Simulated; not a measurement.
# ClH2InO2: molecular dynamics, part 2 of 2

Purpose: to follow the molecule's vibrations and see whether its bonds hold. The start is relaxed first. Runs: 250 steps of 0.5 fs under a Langevin thermostat, set from 100 K to 10 K by a schedule; 250 steps of 0.25 fs under a Nosé-Hoover thermostat at 200 K.

RKS PBE-D4/def2-SVP. Earlier steps stand in the parts before.

## 10. Frames and traces

One step in 10; energies are changes from step 0:

```
time (fs)  T (K)  potential energy change (meV/atom)  conserved energy change (meV/atom)
      0.0    200                                 0.0                                0.00
      2.5     68                                11.4                                0.09
      5.0    223                                -1.9                                0.00
      7.5    100                                 8.8                                0.09
     10.0    198                                 0.3                                0.03
     12.5    119                                 7.3                                0.07
     15.0    167                                 3.2                                0.03
     17.5    170                                 3.0                                0.02
     20.0     89                                10.2                                0.08
     22.5    182                                 2.2                                0.02
     25.0     73                                11.9                                0.10
     27.5    213                                -0.1                                0.00
     30.0     66                                12.8                                0.09
     32.5    203                                 1.2                                0.00
     35.0     84                                11.7                                0.08
     37.5    140                                 7.3                                0.05
     40.0    109                                10.1                                0.07
     42.5    134                                 8.4                                0.05
     45.0    202                                 2.8                                0.01
     47.5     84                                13.6                                0.09
     50.0    216                                 2.6                                0.02
     52.5     58                                16.9                                0.12
     55.0    215                                 3.8                                0.01
     57.5     60                                17.7                                0.10
     60.0    218                                 4.7                                0.00
     62.5    153                                11.0                                0.06
```

time (fs), T (K) and a bar:
```
      0.0        200 #########################
      2.8         70 ####
      5.5        212 ###########################
      8.2        171 ####################
     10.8        131 ##############
     13.5        202 #########################
     16.2         71 ####
     19.0        177 #####################
     21.8        114 ###########
     24.5        111 ##########
     27.2        214 ###########################
     30.0         66 ###
     32.5        203 #########################
     35.2        110 ##########
     38.0         92 #######
     40.8        181 ######################
     43.5         63 ##
     46.2        199 #########################
     49.0        120 ############
     51.8        120 ############
     54.2        214 ###########################
     57.0         48 
     59.8        233 ##############################
     62.5        153 #################
```

## 11. Frames from the trajectory

Positions (Å) and forces (eV/Å):

```xyz
6
time_fs=7.8 T=119 dE=0.0428
In   -0.057   -0.278   -0.150    0.436   -0.162   -0.001
Cl    0.138   -0.185    2.205   -0.052    0.039    0.077
O     1.652   -0.463   -1.199    0.350   -0.126    0.326
H     2.394   -0.667   -0.574   -0.472    0.184   -0.313
O    -1.792   -0.374   -1.119    1.696   -0.303   -1.713
H    -2.501   -0.237   -0.530   -1.958    0.368    1.622
6
time_fs=15.5 T=111 dE=0.0483
In   -0.052   -0.273   -0.153   -0.307   -0.136    0.210
Cl    0.136   -0.189    2.224   -0.055    0.035   -0.182
O     1.632   -0.478   -1.211    0.548   -0.111    0.383
H     2.340   -0.642   -0.536   -0.274    0.132   -0.458
O    -1.798   -0.386   -1.131    1.992   -0.189   -1.550
H    -2.540   -0.292   -0.573   -1.905    0.269    1.598
6
time_fs=23.5 T=203 dE=0.0031
In   -0.048   -0.268   -0.154   -0.633   -0.165    0.322
Cl    0.134   -0.193    2.241   -0.068    0.038   -0.385
O     1.617   -0.495   -1.222    0.471   -0.022    0.114
H     2.340   -0.589   -0.561   -0.043    0.043   -0.254
O    -1.805   -0.396   -1.149    0.714    0.047   -0.259
H    -2.549   -0.337   -0.536   -0.441    0.059    0.462
6
time_fs=31.2 T=153 dE=0.0322
In   -0.047   -0.264   -0.154   -0.313   -0.220    0.307
Cl    0.130   -0.196    2.251   -0.085    0.045   -0.489
O     1.614   -0.512   -1.233   -0.061    0.041   -0.322
H     2.392   -0.522   -0.652    0.244    0.019    0.226
O    -1.804   -0.403   -1.162   -0.814    0.148    1.393
H    -2.531   -0.372   -0.453    1.029   -0.034   -1.116
6
time_fs=39.0 T=49 dE=0.0915
In   -0.048   -0.261   -0.152    0.180   -0.254    0.231
Cl    0.125   -0.199    2.254   -0.083    0.052   -0.497
O     1.618   -0.527   -1.250   -0.629    0.025   -0.426
H     2.428   -0.442   -0.733    0.462    0.080    0.485
O    -1.794   -0.406   -1.162   -1.503    0.083    1.929
H    -2.530   -0.406   -0.425    1.573    0.015   -1.722
6
time_fs=47.0 T=125 dE=0.0599
In   -0.048   -0.260   -0.149    0.445   -0.281    0.177
Cl    0.118   -0.200    2.248   -0.053    0.062   -0.404
O     1.620   -0.541   -1.270   -0.711    0.057   -0.128
H     2.410   -0.343   -0.747    0.397    0.090    0.352
O    -1.779   -0.406   -1.147   -1.660   -0.017    1.246
H    -2.564   -0.434   -0.484    1.582    0.089   -1.244
6
time_fs=54.8 T=225 dE=0.0170
In   -0.046   -0.259   -0.145    0.419   -0.308    0.075
Cl    0.110   -0.201    2.236   -0.018    0.073   -0.223
O     1.613   -0.548   -1.284   -0.296    0.257    0.350
H     2.363   -0.254   -0.728    0.108   -0.080   -0.071
O    -1.767   -0.404   -1.130   -0.517    0.000   -0.112
H    -2.559   -0.440   -0.551    0.305    0.056   -0.019
6
time_fs=62.5 T=153 dE=0.0659
In   -0.041   -0.261   -0.140    0.249   -0.282   -0.103
Cl    0.101   -0.200    2.218    0.001    0.082    0.041
O     1.596   -0.547   -1.287    0.326    0.433    0.531
H     2.356   -0.205   -0.750   -0.303   -0.284   -0.376
O    -1.766   -0.402   -1.121    1.656    0.062   -1.671
H    -2.502   -0.420   -0.547   -1.929   -0.012    1.578
```

Reading of run 2. Against a set 200 K the second half averages 139 K with a spread of 59 K; 9 meV/atom has gone into potential energy, and a thermostat that acts over some 50 fs has not made it up in 62 fs. The conserved energy strays from its start by at most 0.14 meV/atom, 1.1 % of the mean kinetic energy, which is good for a step of 0.25 fs. The bonding pattern survives the run.

## 12. Outcome

This closing draws on all 2 parts.

| quantity | value |
| --- | --- |
| relaxation of the start | 10 moves, 0.337 eV lower |
| run 1: length | 250 steps of 0.5 fs |
| run 1: temperature, first and last step | 83 and 20 K |
| run 1: temperature, second half | mean 62 K, from 20 to 122 K |
| run 1: potential energy, second half | +6 meV/atom from this run's first step |
| run 1: bonds formed or broken | 0 |
| run 2: length | 250 steps of 0.25 fs |
| run 2: temperature, first and last step | 200 and 153 K |
| run 2: temperature, second half | mean 139 K, from 48 to 236 K |
| run 2: potential energy, second half | +9 meV/atom from this run's first step |
| run 2: largest change of the conserved energy | 0.14 meV/atom |
| run 2: bonds formed or broken | 0 |

Mean temperatures of the second halves: 62 K, 139 K. No bond formed or broke in any run. A run of 62 fs with 6 atoms shows the motion but fixes no equilibrium value. The nuclei move classically, without zero-point motion, which matters most for hydrogen.

Wall time of the runs with 6 atoms in the input: PBE-D4/def2-SVP relaxation, 16 s; PBE-D4/def2-SVP dynamics (2 runs), 4.7 to 4.8 min each. They ran on 2 threads of Arm Neoverse V2. Launch command: `dft run input.yaml --threads 2 --pin off --max-ram 3072MiB --backend cpu --events-out ev --progress --plain --runs-dir out`. Each time covers all that its run computed. The hosts were shared, so the times are rough. The program was a development build.
